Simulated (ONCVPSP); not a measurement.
**Pseudopotential generation for No: ONCV, PBE**

Task: generate the file, and judge it by its errors in other configurations, its logarithmic derivatives, its ghosts and its cutoff.

Program: ONCVPSP 4.0.1. Reference atom: PBE, scalar-relativistic, spherical and spin-unpolarised. All values are calculated.

## Step 1: Settings

The settings as typed:

```json
{
 "element": "nobelium (No, Z = 102)",
 "type": "optimised norm-conserving Vanderbilt (ONCV)",
 "frozen core": "[Xe] 4f14 5d10 6s2",
 "valence charge": "22",
 "reference configuration": "5f14 6p6 7s2",
 "partial waves": "7s: rc 2.60 bohr, ncon 4, nbas 8, qcut 2.2 1/bohr, 3 projectors, debl 0.7 Ha; 6p: rc 1.75 bohr, ncon 4, nbas 8, qcut 5 1/bohr, 2 projectors, debl 1.6 Ha; d scattering state at 0.46 Ha: rc 2.80 bohr, ncon 4, nbas 7, qcut 3.9 1/bohr, 2 projectors, debl 0.9 Ha; 5f: rc 1.35 bohr, ncon 3, nbas 7, qcut 11.1 1/bohr, 2 projectors, debl 3.7 Ha",
 "local potential": "polynomial inside 1.10 bohr (lpopt 5, dvloc0 6 Ha)",
 "core correction": "not asked for"
}
```

The outer shells as boxes (Hund's rule for the drawing; the calculation is spin-unpolarised):

```
[Xe] core
4f [↑↓][↑↓][↑↓][↑↓][↑↓][↑↓][↑↓]
5d [↑↓][↑↓][↑↓][↑↓][↑↓]
6s [↑↓]
5f [↑↓][↑↓][↑↓][↑↓][↑↓][↑↓][↑↓]
6p [↑↓][↑↓][↑↓]
7s [↑↓]
```

An earlier all-electron run gives the scale for the radii.

All-electron outer shells of the reference configuration (PBE, scalar-relativistic, ld1.x):

```tsv
shell	level (eV)	outermost node (bohr)	outermost maximum (bohr)
6p	-25.60	0.73	1.35
5f	-5.78	0.36	0.79
7s	-4.13	1.45	3.12
7p	-0.79	1.95	5.08
6d	-0.25	0.88	2.52
```

## Step 2: Generating the potential

No.dat reads:

```
# ATOM AND REFERENCE CONFIGURATION
# atsym  z   nc   nv     iexc    psfile
  No 102.00   14    3        4      upf
#
#   n    l    f
    1    0    2.00
    2    0    2.00
    2    1    6.00
    3    0    2.00
    3    1    6.00
    3    2   10.00
    4    0    2.00
    4    1    6.00
    4    2   10.00
    4    3   14.00
    5    0    2.00
    5    1    6.00
    5    2   10.00
    6    0    2.00
    5    3   14.00
    6    1    6.00
    7    0    2.00
#
# PSEUDOPOTENTIAL AND OPTIMIZATION
# lmax
    3
#
#   l,   rc,      ep,       ncon, nbas, qcut
    0    2.60    0.00    4    8    2.20
    1    1.75    0.00    4    8    5.00
    2    2.80    0.46    4    7    3.90
    3    1.35    0.00    3    7   11.10
#
# LOCAL POTENTIAL
# lloc, lpopt,  rc(5),   dvloc0
    4    5    1.10    6.00
#
# VANDERBILT-KLEINMAN-BYLANDER PROJECTORs
# l, nproj, debl
    0    3    0.70
    1    2    1.60
    2    2    0.90
    3    2    3.70
#
# MODEL CORE CHARGE
# icmod, fcfact, rcfact
    0    0.00    0.00
#
# LOG DERIVATIVE ANALYSIS
# epsh1, epsh2, depsh
   -2.00    5.00    0.02
#
# OUTPUT GRID
# rlmax, drl
    6.00    0.01
#
# TEST CONFIGURATIONS
# ncnf
    4
# nvcnf
#   n    l    f
    3
    5    3   14.00
    6    1    6.00
    7    0    1.00
#
    3
    5    3   14.00
    6    1    6.00
    7    0    0.00
#
    3
    5    3   13.00
    6    1    6.00
    7    0    0.00
#
    3
    5    3   14.00
    6    1    6.00
    7    0    1.50
#
```

The run is started by

```bash
$ oncvpsp.x < No.dat > No.out
```

Output in No.out (without the consistency checks and plot data):

```text
ONCVPSP  (Optimized Norm-Conservinng Vanderbilt PSeudopotential)
scalar-relativistic version 4.0.1

#   n    l    f        energy (Ha)
    1    0    2.00    -5.5298632E+03
    2    0    2.00    -1.0773001E+03
    2    1    6.00    -8.5453939E+02
    3    0    2.00    -2.8046417E+02
    3    1    6.00    -2.2013811E+02
    3    2   10.00    -1.7664558E+02
    4    0    2.00    -7.5447781E+01
    4    1    6.00    -5.5870781E+01
    4    2   10.00    -3.9293112E+01
    4    3   14.00    -2.2744886E+01
    5    0    2.00    -1.7413148E+01
    5    1    6.00    -1.1110612E+01
    5    2   10.00    -5.3839501E+00
    6    0    2.00    -2.3522091E+00
    5    3   14.00    -2.1236513E-01
    6    1    6.00    -9.4089508E-01
    7    0    2.00    -1.5169702E-01

Reference configufation results
  iterations    35
  all-electron total energy (Ha)   -3.65924894D+04

Begin loop to  construct optimized pseudo wave functions
and semi-local pseudopoentials for all angular momenta

   Wellstate for l =  0  n =  8
     eigenvalue =   0.5483
     asymptotic potential =   1.0483
     half-point radius =  5.3894

   Wellstate for l =  0  n =  9
     eigenvalue =   1.2483
     asymptotic potential =   1.7483
     half-point radius =  5.7921

Calculating optimized projector #   1

 for l=   0

    Fraction of norm inside rc  0.192693
    Optimizing pswf for qcut=   2.20 a_B^-1,  ecut=   2.42 Ha
    Residual kinetic energy error=  8.61D-04 Ha

    Energy error per electron        Cutoff
         Ha          eV             Ha
         0.01000     0.27211        1.38
         0.00100     0.02721        2.49
         0.00010     0.00272        5.97
         0.00001     0.00027       16.63

Calculating optimized projector #   2

 for l=   0

    Fraction of norm inside rc  0.220066
    Optimizing pswf for qcut=   2.20 a_B^-1,  ecut=   2.42 Ha
    Residual kinetic energy error=  9.87D-03 Ha

    Energy error per electron        Cutoff
         Ha          eV             Ha
         0.01000     0.27211        2.76
         0.00100     0.02721       19.90
         0.00010     0.00272       33.67
         0.00001     0.00027       39.89

Calculating optimized projector #   3

 for l=   0

    Fraction of norm inside rc  0.141596
    Optimizing pswf for qcut=   2.20 a_B^-1,  ecut=   2.42 Ha
    Residual kinetic energy error=  4.69D-02 Ha

    Energy error per electron        Cutoff
         Ha          eV             Ha
         0.01000     0.27211        3.55
         0.00100     0.02721       20.07
         0.00010     0.00272       44.28
         0.00001     0.00027       55.33

   Wellstate for l =  1  n =  7
     eigenvalue =   0.6591
     asymptotic potential =   1.1591
     half-point radius =  3.2140

Calculating optimized projector #   1

 for l=   1

    Fraction of norm inside rc  0.685353
    Optimizing pswf for qcut=   5.01 a_B^-1,  ecut=  12.53 Ha
    Residual kinetic energy error=  2.25D-03 Ha

    Energy error per electron        Cutoff
         Ha          eV             Ha
         0.01000     0.27211        6.01
         0.00100     0.02721       22.65
         0.00010     0.00272       63.24
         0.00001     0.00027       76.84

Calculating optimized projector #   2

 for l=   1

    Fraction of norm inside rc  0.129612
    Optimizing pswf for qcut=   5.01 a_B^-1,  ecut=  12.53 Ha
    Residual kinetic energy error=  1.86D-03 Ha

    Energy error per electron        Cutoff
         Ha          eV             Ha
         0.01000     0.27211        5.79
         0.00100     0.02721       14.12
         0.00010     0.00272       37.94
         0.00001     0.00027       65.47

WARNING wellstate: moderately localized bound state found for n= 6 l=  2
WARNING scattering state with energy  0.05000000
WARNING will be used for the first projector

   Wellstate for l =  2  n =  6
     eigenvalue =   0.0500
     asymptotic potential =   0.5500
     half-point radius =  4.7858

   Wellstate for l =  2  n =  8
     eigenvalue =   0.9500
     asymptotic potential =   1.4500
     half-point radius =  6.5687

Calculating optimized projector #   1

 for l=   2

    Fraction of norm inside rc  0.597590
    Optimizing pswf for qcut=   3.90 a_B^-1,  ecut=   7.61 Ha
    Residual kinetic energy error=  1.40D-04 Ha

    Energy error per electron        Cutoff
         Ha          eV             Ha
         0.01000     0.27211        4.68
         0.00100     0.02721        6.40
         0.00010     0.00272        7.95
         0.00001     0.00027       19.61

Calculating optimized projector #   2

 for l=   2

    Fraction of norm inside rc  0.137425
    Optimizing pswf for qcut=   3.90 a_B^-1,  ecut=   7.61 Ha
    Residual kinetic energy error=  2.89D-04 Ha

    Energy error per electron        Cutoff
         Ha          eV             Ha
         0.01000     0.27211        5.04
         0.00100     0.02721        6.78
         0.00010     0.00272        8.71
         0.00001     0.00027       14.29

   Wellstate for l =  3  n =  7
     eigenvalue =   3.4876
     asymptotic potential =   3.9876
     half-point radius =  2.9559

Calculating optimized projector #   1

 for l=   3

    Fraction of norm inside rc  0.783660
    Optimizing pswf for qcut=  11.10 a_B^-1,  ecut=  61.64 Ha
    Residual kinetic energy error=  7.20D-05 Ha

    Energy error per electron        Cutoff
         Ha          eV             Ha
         0.01000     0.27211       47.69
         0.00100     0.02721       54.61
         0.00010     0.00272       60.45
         0.00001     0.00027      161.57

Calculating optimized projector #   2

 for l=   3

    Fraction of norm inside rc  0.075357
    Optimizing pswf for qcut=  11.10 a_B^-1,  ecut=  61.64 Ha
    Residual kinetic energy error=  1.52D-04 Ha

    Energy error per electron        Cutoff
         Ha          eV             Ha
         0.01000     0.27211       47.25
         0.00100     0.02721       55.72
         0.00010     0.00272       64.97
         0.00001     0.00027      148.67

Construct Vanderbilt / Kleinmman-Bylander projectors

B matrix Hermiticity error, ll=   0
   1   2    3.3163E-05
   1   3   -6.3358E-05
   2   3    3.9716E-05

  Orthonormal projector coefficients -2.2596E+01  8.4039E+00  1.0762E+00

B matrix Hermiticity error, ll=   1
   1   2    2.5710E-04

  Orthonormal projector coefficients  1.0787E+01  2.0608E+00

B matrix Hermiticity error, ll=   2
   1   2   -5.2480E-05

  Orthonormal projector coefficients  6.8752E+00  9.9011E-01

B matrix Hermiticity error, ll=   3
   1   2   -8.5824E-04

  Orthonormal projector coefficients -8.1448E+00 -2.6287E+00

Pseudoatom total energy -164.665714

Diagnostic tests using Vanderbilt-Kleinman-Bylander pseudopotentials
  1 or more projectors used as specified by nproj input data

   l    rcore       rmatch      e in        delta e   norm test  slope test

   0   2.6080706   2.6872572  -0.1516970  -0.0000000   1.0000193   1.0000156
   0   2.6080706   2.6872572   0.5483030   0.0000022   1.0001315   1.0001315
   0   2.6080706   2.6872572   1.2483030   0.0000007   1.0001875   1.0001875

   1   1.7573271   1.8106834  -0.9408951  -0.0000069   1.0001221   1.0001368
   1   1.7573271   1.8106834   0.6591049   0.0000012   1.0003984   1.0003984

   2   2.8021741   2.8872541   0.0500000   0.0000007   1.0000532   1.0000532
   2   2.8021741   2.8872541   0.9500000   0.0000044   1.0001733   1.0001733

   3   1.3506458   1.3916543  -0.2123651  -0.0001268   1.0002427   1.0001318
   3   1.3506458   1.3916543   3.4876349   0.0000074   1.0006087   1.0006087

 Testing for bound ghosts
   n   l    E NL Schr. Eq   E Basis Diag.   E Cutoff

       0                      -11.519974     50.87  WARNING - GHOST(-)
       0                       -2.139564     50.87  WARNING - GHOST(-)
   1   0       -0.151697       -0.145324     50.87

   2   1       -0.940902       -0.940711     98.00

   3   2       -0.009170        0.002829     32.81

   4   3       -0.212492       -0.210174    162.56

 Testing for highly-localized positive-energy ghosts
       l    <radius>/rc     E Basis Diag.   E Cutoff

       0        0.340917        3.293402     50.87  WARNING - GHOST(+)

       0        0.784538       12.613697     50.87  WARNING - GHOST(+)

       1        0.707913        4.393184     98.00  WARNING - GHOST(+)

Test configuration 0

   n   l     f        eae           eps        diff
   1   0  2.0000-5529.86323149
   2   0  2.0000-1077.30011503
   2   1  6.0000 -854.53939301
   3   0  2.0000 -280.46416750
   3   1  6.0000 -220.13810519
   3   2 10.0000 -176.64557692
   4   0  2.0000  -75.44778052
   4   1  6.0000  -55.87078147
   4   2 10.0000  -39.29311161
   4   3 14.0000  -22.74488631
   5   0  2.0000  -17.41314830
   5   1  6.0000  -11.11061221
   5   2 10.0000   -5.38395006
   6   0  2.0000   -2.35220913
   5   3 14.0000   -0.21236513   -0.21249189   -1.27D-04
   6   1  6.0000   -0.94089508   -0.94090196   -6.88D-06
   7   0  2.0000   -0.15169702   -0.15169704   -1.64D-08

    Total energies and differences
      AE_ref= -3.65924894D+04  AE_tst= -3.65924894D+04  dif=  0.00D+00
      PS_ref= -1.64665714D+02  PS_tst= -1.64665714D+02  dif= -6.82D-13
      PSP excitation error=  6.82D-13

Test configuration 1

   n   l     f        eae           eps        diff
   1   0  2.0000-5530.12175616
   2   0  2.0000-1077.55776377
   2   1  6.0000 -854.79703823
   3   0  2.0000 -280.72106805
   3   1  6.0000 -220.39499648
   3   2 10.0000 -176.90248328
   4   0  2.0000  -75.70478705
   4   1  6.0000  -56.12780583
   4   2 10.0000  -39.55012795
   4   3 14.0000  -23.00182393
   5   0  2.0000  -17.67026527
   5   1  6.0000  -11.36792549
   5   2 10.0000   -5.64158403
   6   0  2.0000   -2.61187850
   5   3 14.0000   -0.47051223   -0.46856110    1.95D-03
   6   1  6.0000   -1.19970850   -1.19883903    8.69D-04
   7   0  1.0000   -0.35988176   -0.35997612   -9.44D-05

    Total energies and differences
      AE_ref= -3.65924894D+04  AE_tst= -3.65922364D+04  dif=  2.53D-01
      PS_ref= -1.64665714D+02  PS_tst= -1.64412466D+02  dif=  2.53D-01
      PSP excitation error= -2.37D-04

Test configuration 2

   n   l     f        eae           eps        diff
   1   0  2.0000-5530.42172799
   2   0  2.0000-1077.85625283
   2   1  6.0000 -855.09551677
   3   0  2.0000 -281.01832212
   3   1  6.0000 -220.69223384
   3   2 10.0000 -177.19974518
   4   0  2.0000  -76.00220232
   4   1  6.0000  -56.42524550
   4   2 10.0000  -39.84755213
   4   3 14.0000  -23.29912068
   5   0  2.0000  -17.96781365
   5   1  6.0000  -11.66576338
   5   2 10.0000   -5.93987723
   6   0  2.0000   -2.91265190
   5   3 14.0000   -0.76909210   -0.76346866    5.62D-03
   6   1  6.0000   -1.49770612   -1.49530398    2.40D-03

    Total energies and differences
      AE_ref= -3.65924894D+04  AE_tst= -3.65917609D+04  dif=  7.29D-01
      PS_ref= -1.64665714D+02  PS_tst= -1.63936438D+02  dif=  7.29D-01
      PSP excitation error= -7.23D-04

Test configuration 3

   n   l     f        eae           eps        diff
   1   0  2.0000-5531.03382061
   2   0  2.0000-1078.47752165
   2   1  6.0000 -855.71653521
   3   0  2.0000 -281.64908262
   3   1  6.0000 -221.32306283
   3   2 10.0000 -177.83035937
   4   0  2.0000  -76.63169731
   4   1  6.0000  -57.05436266
   4   2 10.0000  -40.47668652
   4   3 14.0000  -23.92928669
   5   0  2.0000  -18.59457532
   5   1  6.0000  -12.28864658
   5   2 10.0000   -6.55530777
   6   0  2.0000   -3.47082994
   5   3 13.0000   -1.34801453   -1.34246218    5.55D-03
   6   1  6.0000   -2.00726702   -2.00634544    9.22D-04

    Total energies and differences
      AE_ref= -3.65924894D+04  AE_tst= -3.65907057D+04  dif=  1.78D+00
      PS_ref= -1.64665714D+02  PS_tst= -1.62888843D+02  dif=  1.78D+00
      PSP excitation error=  6.83D-03

Test configuration 4

   n   l     f        eae           eps        diff
   1   0  2.0000-5529.98656385
   2   0  2.0000-1077.42308430
   2   1  6.0000 -854.66236133
   3   0  2.0000 -280.58682322
   3   1  6.0000 -220.26075719
   3   2 10.0000 -176.76823526
   4   0  2.0000  -75.57048193
   4   1  6.0000  -55.99349084
   4   2 10.0000  -39.41581784
   4   3 14.0000  -22.86755932
   5   0  2.0000  -17.53590064
   5   1  6.0000  -11.23345003
   5   2 10.0000   -5.50692898
   6   0  2.0000   -2.47611103
   5   3 14.0000   -0.33560739   -0.33488183    7.26D-04
   6   1  6.0000   -1.06455698   -1.06419612    3.61D-04
   7   0  1.5000   -0.25192397   -0.25196540   -4.14D-05

    Total energies and differences
      AE_ref= -3.65924894D+04  AE_tst= -3.65923890D+04  dif=  1.00D-01
      PS_ref= -1.64665714D+02  PS_tst= -1.64565148D+02  dif=  1.01D-01
      PSP excitation error= -8.56D-05
```

Wall time 7.8 s (1 thread, shared host).

The projector energies used in the d channel were 0.050, 0.950 Ha; the program set a typed value aside.

Partial waves on a coarse radial grid (AE all-electron, PS pseudo):

```tsv
r (bohr)	7s AE	7s PS	5f AE	5f PS
0.140	-0.0077	0.0012	-0.4594	0.0069
0.280	-0.0341	0.0038	-0.3639	0.0923
0.420	0.1586	0.0091	0.3136	0.3469
0.560	0.0782	0.0182	0.8191	0.7230
0.700	-0.1006	0.0319	1.0307	1.0373
0.840	-0.2232	0.0508	1.0486	1.1446
0.980	-0.2558	0.0754	0.9736	1.0587
1.120	-0.2175	0.1055	0.8653	0.8971
1.260	-0.1365	0.1409	0.7525	0.7549
1.400	-0.0358	0.1808	0.6476	0.6474
1.540	0.0690	0.2243	0.5547	0.5545
1.680	0.1689	0.2705	0.4745	0.4744
1.820	0.2587	0.3183	0.4062	0.4061
1.960	0.3363	0.3666	0.3484	0.3483
2.100	0.4013	0.4138	0.2996	0.2995
2.240	0.4541	0.4578	0.2584	0.2583
2.380	0.4957	0.4963	0.2235	0.2234
2.520	0.5273	0.5273	0.1940	0.1939
2.660	0.5502	0.5502	0.1689	0.1688
2.800	0.5655	0.5655	0.1474	0.1474
2.940	0.5743	0.5743	0.1291	0.1291
3.080	0.5776	0.5776	0.1134	0.1134
3.220	0.5762	0.5762	0.0999	0.0998
3.360	0.5710	0.5710	0.0882	0.0881
3.500	0.5625	0.5624	0.0780	0.0779
3.640	0.5512	0.5512	0.0691	0.0691
```

## Step 3: Transferability, from the output's test configurations

Excitation and ionisation energies from 5f14 6p6 7s2, with the error of the potential.

| valence configuration | charge | ΔE all-electron (eV) | error AE − PS (meV) |
| --- | --- | --- | --- |
| 5f14 6p6 7s1 | +1 | 6.885 | -6.4 |
| 5f14 6p6 7s0 | +2 | 19.825 | -20 |
| 5f13 6p6 7s0 | +3 | 48.537 | +186 |
| 5f14 6p6 7s1.5 | +0.5 | 2.734 | -2.3 |

## Step 4: Logarithmic derivatives

Taken from the files of the generation run. The phase is arctan(r·R′/R) of the radial function R, unwrapped, with energies in Ha. A pole is an energy at which the radial function vanishes at the test radius. The pseudo phase is shifted by a multiple of π to meet the all-electron one at the reference energy. Levels narrower than the energy grid can be missing from the poles. The last column is the largest difference on the grid between −0.5 and +0.5 Ha.

```tsv
channel	radius (bohr)	reference (Ha)	poles AE	poles PS	window around the reference with phases within 0.05 rad (Ha)	largest difference near zero (rad)
s	2.64	-0.15	1.55	1.55, 3.30	below 3.3	0.000
p	1.78	-0.94	0.54	0.54, 4.55	below 3.4	0.000
d	2.84	0.05	0.56, 3.71	0.56, 3.70	the whole range	0.000
f	1.37	-0.21	0.87	0.87	the whole range	0.000
```

Phases (rad) along the scan:

```tsv
E (Ha)	d AE	d PS	f AE	f PS
-1.98	1.351	1.351	0.871	0.872
-1.62	1.321	1.321	0.665	0.665
-1.26	1.274	1.274	0.281	0.281
-0.90	1.190	1.190	-0.338	-0.338
-0.54	0.983	0.983	-0.894	-0.894
-0.18	0.010	0.010	-1.209	-1.209
0.18	-1.274	-1.274	-1.386	-1.386
0.54	-1.561	-1.561	-1.497	-1.497
0.90	-1.720	-1.720	-1.576	-1.576
1.26	-1.935	-1.935	-1.639	-1.639
1.62	-2.702	-2.703	-1.693	-1.693
1.98	-4.122	-4.123	-1.743	-1.743
2.34	-4.456	-4.457	-1.794	-1.794
2.70	-4.574	-4.574	-1.849	-1.849
3.06	-4.638	-4.639	-1.912	-1.912
3.42	-4.682	-4.683	-1.988	-1.988
3.78	-4.719	-4.721	-2.087	-2.087
4.14	-4.754	-4.757	-2.222	-2.222
4.50	-4.794	-4.801	-2.417	-2.416
4.86	-4.851	-4.867	-2.702	-2.700
```

## Step 5: Plane-wave cutoff and ghosts

Read off the output, the cutoffs (Ha) at which the residual kinetic energy of the hardest occupied pseudo-wave falls to 1 and 0.1 mHa per electron: 55 Ha and 63 Ha.

The program's own ghost test: GHOST(-) flagged for s at -313.5 eV, s at -58.2 eV; GHOST(+) flagged for s at 89.6 eV, s at 343.2 eV, p at 119.5 eV.

Cutoff (Ha) at which the first wave of each channel reaches a given error (Ha per electron):

```tsv
error	s	p	d	f
1.0e-02	1.4	6.0	4.7	47.7
3.2e-03	1.9	11.5	5.5	51.5
1.0e-03	2.5	22.6	6.4	54.6
3.2e-04	3.3	55.3	7.2	57.5
1.0e-04	6.0	63.2	8.0	60.4
3.2e-05	10.8	68.6	14.4	96.0
1.0e-05	16.6	76.8	19.6	161.6
```

## Step 6: What came out

| quantity | value |
| --- | --- |
| cutoffs for 1 and 0.1 mHa per electron, occupied waves | 55 Ha and 63 Ha |
| bound ghosts | s at -313.47 eV, s at -58.22 eV |
| GHOST(+) flags | s at 90 eV, s at 343 eV, p at 120 eV |
| largest test error (AE − PS) | +186 meV, for 5f13 6p6 7s0 |
| largest phase difference near zero energy, channels read | 0.000 rad |
| projector energies reset by the program | d: 0.050, 0.950 Ha |

What this shows: It has a bound ghost (s), a state that the atom doesn't have, and that rules the file out. By total energies transferability is poor: the largest error is 186 meV on 48.5 eV, for 5f13 6p6 7s0. That test lies far up in energy; among those under 40 eV, nearer to bonding, the largest error is 20 meV. By its cutoff, 55 Ha for the looser tolerance, it is hard. At the looser tolerance the 5f wave is the slowest; 6p needs 23 Ha. Near zero energy the phases of the channels with partial waves agree within 0.001 rad. The program also flags highly localised states, GHOST(+) (s, p). All of this concerns the isolated atom, not yet a solid.
